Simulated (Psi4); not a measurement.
**A workflow on H2 (SMILES [H][H])**

Wanted: a geometry optimisation (B3LYP/cc-pVDZ), then vibrational wavenumbers, then the energy (MP2/def2-TZVPP) of H2. 

The calculation is run with Psi4 1.11.

**1. The molecule**

H2 has 2 atoms, charge 0, and is taken as a singlet. SMILES: `[H][H]`. The shape was changed from the relaxed one by the stated rule. The run starts from this shape.

Bond lengths: H1–H2 0.801 Å.

**2. A structure relaxation at B3LYP/cc-pVDZ (density fitting) (run 1)**

The input, input.dat:

```
memory 1600 MB

molecule {
  H
  H 1 0.800798
  units angstrom
  symmetry c1
}

set {
  reference    rks
  geom_maxiter 60
}

result, w = optimize('b3lyp/cc-pVDZ', return_wfn=True)
```

Run with:

```console
psi4 -i input.dat -o output.dat -n 1
```

output.dat:

```text
Psi4 1.11 release

gradient() will perform analytic gradient computation.

   => Loading Basis Set <=

    Name: CC-PVDZ
    Role: ORBITAL
    Keyword: BASIS

         ---------------------------------------------------------
                                   SCF
                              RKS Reference
                        1 Threads,   1525 MiB Core
         ---------------------------------------------------------

  ==> Geometry <==

    Molecular point group: c1
    Full point group: D_inf_h

[... 150 lines left out ...]
   @DF-RKS iter   3:    -1.17268726207652   -1.30173e-04   4.47364e-06 DIIS
[... 37 lines left out ...]
    Total Energy =                         -1.1726872640106825
[... 359 lines left out ...]
   @DF-RKS iter   0:    -1.18582496569329   -1.18582e+00   7.35173e-04
[... 37 lines left out ...]
    DFT Exchange-Correlation Energy =      -0.5670797751273206
[... 168 lines left out ...]
	  Convergence Criteria     1.00e-06 *    3.00e-04 *             o    1.20e-03 *             o
[... 4 lines left out ...]
Next Geometry in Ang
	Fragment 1 (Ang)

	    H   0.0000000000   0.0000000000  -0.3808727400
	    H   0.0000000000   0.0000000000   0.3808727400

    Final optimized geometry and variables:
    Molecular point group: c1
    Full point group: D_inf_h

    Geometry (in Angstrom), charge = 0, multiplicity = 1:

    H
    H             1    0.761519

    Psi4 run time: 0:00:03.76
```

The script printed:

```text
Optimizer: Optimization complete!
```

Run time: 5.4 s. Hardware: 1 thread of Intel Xeon Platinum 8488C (Sapphire Rapids), shared host; peak memory 0.22 GiB.

After the run. Bond lengths: H1–H2 0.762 Å.

**3. Vibrational wavenumbers at B3LYP/cc-pVDZ (density fitting) (run 2)**

The input, h2.inp:

```
memory 1600 MB

molecule {
  0 1
  H
  H 1 0.76152
}

set t 298.15
set rotational_symmetry_number 2

frequencies('b3lyp/cc-pVDZ')
print_variables()
```

Run with:

```console
psi4 -n 1 h2.inp h2.out
```

h2.out:

```text
Psi4 1.11 release

         ----------------------------------------------------------
                                   FINDIF
         ----------------------------------------------------------

[... 268 lines left out ...]
    Nuclear Repulsion Energy =              0.6948960114901778
[... 213 lines left out ...]
    VV10 Nonlocal Energy =                  0.0000000000000000
[... 288 lines left out ...]
    Weights Tolerance      =       1.00E-15
[... 201 lines left out ...]
   @DF-RKS iter   3:    -1.17360359330873   -1.48030e-04   1.33529e-05 DIIS
[... 258 lines left out ...]
  "SCF DIPOLE"                   =>       0.000000000000 ... 0.000000000000 1 by 3
[... 3 lines left out ...]
    Psi4 run time: 0:00:06.64

[set-up sections that repeat, and orbital energies of the middle runs, are left out above]
```

Run time: 8.7 s. Hardware: 1 thread of Intel Xeon Platinum 8488C (Sapphire Rapids), shared host; peak memory 0.21 GiB.

**4. A single-point energy at MP2/def2-TZVPP (density fitting, density fitting for correlation) (run 3)**

The input, h2.dat:

```
memory 1.6 GB

molecule {
  H      0.69308351    -0.15047889     0.31304069
  H     -0.52467301    -0.00109604    -0.43906275
  units bohr
}

set basis def2-TZVPP
set num_frozen_docc 0

energy("mp2")
print_variables()
```

Run with:

```console
psi4 -n 1 h2.dat h2.out
```

h2.out:

```text
Psi4 1.11 release

    SCF Algorithm Type (re)set to DF.

   => Loading Basis Set <=

    Name: DEF2-TZVPP
    Role: ORBITAL
    Keyword: BASIS

         ---------------------------------------------------------
                                   SCF
                              RHF Reference
                        1 Threads,   1525 MiB Core
         ---------------------------------------------------------

  ==> Geometry <==

    Molecular point group: d2h
    Full point group: D_inf_h

[... 100 lines left out ...]
   @DF-RHF iter SAD:    -0.84481813433398   -8.44818e-01   0.00000e+00
[... 7 lines left out ...]
  Energy and wave function converged.
[... 47 lines left out ...]
 Dipole Y            :          0.0000000            0.0000000            0.0000000
[... 55 lines left out ...]
	 SCS Same-Spin Energy      =       0.0000000000000000 [Eh]
[... 33 lines left out ...]
  "SCS-MP2 TOTAL ENERGY"                 =>      -1.170595161189
[... 2 lines left out ...]
  Array Variable Map:
  ----------------------------------------------------------------------------
  "CURRENT DIPOLE"                       =>       0.000000000000 ... 0.000000000000 1 by 3
  "SCF DIPOLE"                           =>       0.000000000000 ... 0.000000000000 1 by 3
  "SCF TOTAL ENERGIES"                   =>      -0.844818134334 ... -1.132504066450 1 by 8

    Psi4 run time: 0:00:01.91
```

Run time: 3.3 s. Hardware: 1 thread of Intel Xeon Platinum 8488C (Sapphire Rapids), shared host; peak memory 0.18 GiB.

**5. Summary of results**

| quantity | value |
| --- | --- |
| run 1, B3LYP/cc-pVDZ: total energy at the end | -1.17360 Eh |
| run 1, B3LYP/cc-pVDZ: dipole moment | 0.00 D |
| run 1, B3LYP/cc-pVDZ: HOMO energy | -11.59 eV |
| run 1, B3LYP/cc-pVDZ: LUMO energy | 1.92 eV |
| run 1, B3LYP/cc-pVDZ: HOMO–LUMO gap | 13.50 eV |
| run 1, B3LYP/cc-pVDZ: bond length | 0.762 Å |
| run 2, B3LYP/cc-pVDZ: harmonic wavenumber | 4371 cm⁻¹ |
| run 2, B3LYP/cc-pVDZ: zero-point energy | 26.1 kJ/mol |
| run 2, B3LYP/cc-pVDZ: ideal-gas entropy at 298.15 K (symmetry number 2 as used) | 31.2 cal/(mol K) |
| run 3, MP2/def2-TZVPP: total energy | -1.16425 Eh |
| run 3, MP2/def2-TZVPP: HOMO energy (Hartree–Fock orbitals) | -16.00 eV |
| run 3, MP2/def2-TZVPP: LUMO energy (Hartree–Fock orbitals) | 4.49 eV |
| run 3, MP2/def2-TZVPP: HOMO–LUMO gap (Hartree–Fock orbitals) | 20.49 eV |
| run 3, MP2/def2-TZVPP: correlation energy | -31.7 mEh |

The optimisation (run 1, B3LYP/cc-pVDZ) took 2 steps and changed the energy by -0.025 eV. The one mode is real, so the shape is a minimum at this level.
